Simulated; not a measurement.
# ZrB under changes of volume

One of the cells (12.568 Å³/atom); the others are scaled copies at fixed shape and fractional positions:

```xyz
2
Lattice="0.0000 2.3250 2.3250 2.3250 0.0000 2.3250 2.3250 2.3250 0.0000" Properties=species:S:1:pos:R:3 pbc="T T T"
Zr    0.0000    0.0000    0.0000
B     2.3250    2.3250    2.3250
```

| Item | Value |
| --- | --- |
| Program | unnamed code |
| Functional | PBE |
| Potentials or basis | built-in PAW |
| Cutoff | 420 eV (not typed: the program's choice for these potentials) |
| k mesh | 10 × 10 × 10 |
| Occupations | fermi-dirac, width 0.05 eV |
| Spin | no spin polarisation |

```csv
volume (Å³/atom),energy over the lowest point (meV/atom),pressure (GPa)
11.814,332.04,54.0
12.065,252.99,47.0
12.317,184.52,40.5
12.568,125.76,34.6
12.819,75.90,29.2
13.071,?,?
13.322,0.00,19.6
```

What does the run at 13.071 Å³/atom give?

Energy over the lowest point 34.21 meV/atom; pressure 24.2 GPa.

Worked out: A Birch-Murnaghan fit of order 3 (a polynomial in V^(-2/3)) to the other rows has no minimum within the range. It gives 34.13 meV/atom at 13.071 Å³/atom, against the run's 34.21, and -dE/dV = 24.1 GPa, against 24.2.

Energies are extrapolated to zero smearing.

Run times: 7 timed runs behind this (PBE single point; inputs of 2 atoms) took 1 to 1.6 s of wall time each (median 1.3 s), on one thread of Intel Xeon at 2.3 GHz. Launch command: `dft run input.yaml --threads 1 --pin off --max-ram 3584MiB --backend cpu --events-out ev --progress --plain --runs-dir out`. The hosts were shared, and the program was a development build.
